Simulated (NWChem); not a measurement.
```csv
,SMILES,formula,geometry optimised at
A,C([Si](Cl)(Cl)C)#C,C3H4Cl2Si,PBE0/def2-SVP
B,[SiH3]Cl,SiH3Cl,PBE0/def2-SVP
C,O=S(=O)=O,SO3,PBE0/def2-SVP
D,CCCC#C,C5H8,PBE0/def2-SVP
```

Question: Rank by dipole moment, lowest first, as NWChem gives it at B3LYP/def2-SVP. Flexible species stand in one conformer each, which need not be the lowest.

Answer: C (0.00 D), D (0.81 D), B (1.29 D), A (2.24 D)
